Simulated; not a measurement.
# BaTl: from a guess to a relaxed structure

The task: take a trial cell of BaTl to zero force and stress.

Program: an electronic-structure code. Level of theory: DFT PBE, scalar-relativistic, plane waves, PAW. These are calculated values, not measurements.

**1. The structure to begin with**

Symmetry: F-43m, No. 216, cubic system. Conventional cell: a = 6.584 Å, b = 6.584 Å, c = 6.584 Å, α = 90.00°, β = 90.00°, γ = 90.00°. Ba (site symmetry -43m) is surrounded by 4 Tl at 2.85 Å. Tl (site symmetry -43m) has 4 Ba at 2.85 Å as nearest neighbours.

As a file:

```xyz
2
Lattice="0.0000 3.2919 3.2919 3.2919 0.0000 3.2919 3.2919 3.2919 0.0000" Properties=species:S:1:pos:R:3 pbc="T T T"
Ba    1.6460    1.6460    1.6460
Tl    0.0000    0.0000    0.0000
```

The cell is invented: species swapped into a database cell of AgI (F-43m, No. 216), with Tl on the Ag sites and Ba on the I sites. Lengths come from tabulated atomic sizes and are only a guess.

**2. A first look at the guess**

input.yaml reads:

```yaml
crystal:
  lattice:
    - [0.0, 3.29193928, 3.29193928]
    - [3.29193928, 0.0, 3.29193928]
    - [3.29193928, 3.29193928, 0.0]
  atoms:
    - { symbol: Ba, position: [0.25, 0.25, 0.25] }
    - { symbol: Tl, position: [0.0, 0.0, 0.0] }
basis:
  ecutwfc: 420
kpoints:
  mp_grid: { grid: [4, 4, 4] }
hamiltonian:
  xc: pbe
scf:
  occupations: { method: gaussian, width: 0.1 }
  lower_state_search: "off"
output:
  forces: true
  stress: true
  eigenvalues: true
```

Run with:

```bash
> dft run input.yaml --threads 1 --pin off --max-ram 2048MiB --backend cpu --events-out ev --progress --plain --runs-dir out
```

The program printed, shortened:

```text
[...]
SCF converged after 6 iterations
Free energy (F): -17391.108542 eV
[...]
E sigma→0 (E₀):  -17391.100413 eV
Entropy (-TS):   -0.016258 eV (-8.129 meV/atom)
Fermi energy:    9.511862 eV
[...]
--- Forces (eV/Å), atoms counted from 1 ---
  atom   1  Ba     0.00000000     0.00000000     0.00000000
  atom   2  Tl     0.00000000     0.00000000     0.00000000
[...]
--- Stress (GPa, compression-positive) ---
       20.553614       0.000000      -0.000000
       -0.000000      20.553614      -0.000000
       -0.000000      -0.000000      20.553614
  P = ⅓ Tr σ = 20.5536 GPa (205.536 kbar)
--- Band table (eV; the first three rows and the last of 8) ---
  k-point 0: bands = ["-18.5236", "-4.7615", "-4.7615", "-4.7615", "-2.9923", "-2.9923", "-1.8768", "-1.8768", "-1.8768", "2.0815", "9.1229", "9.1229", "9.1229", "11.8822", "13.0496", "13.0496"]
[...]
```

Wall time 1.3 s (1 thread of Arm Neoverse V1, shared host); peak memory 0.3 GiB.

From the probe: pressure 20.6 GPa, largest force 0.00 eV/Å, gap on this mesh none (metal). A guess like this is first relaxed loosely on the coarse mesh.

[end of part 1 of 3]
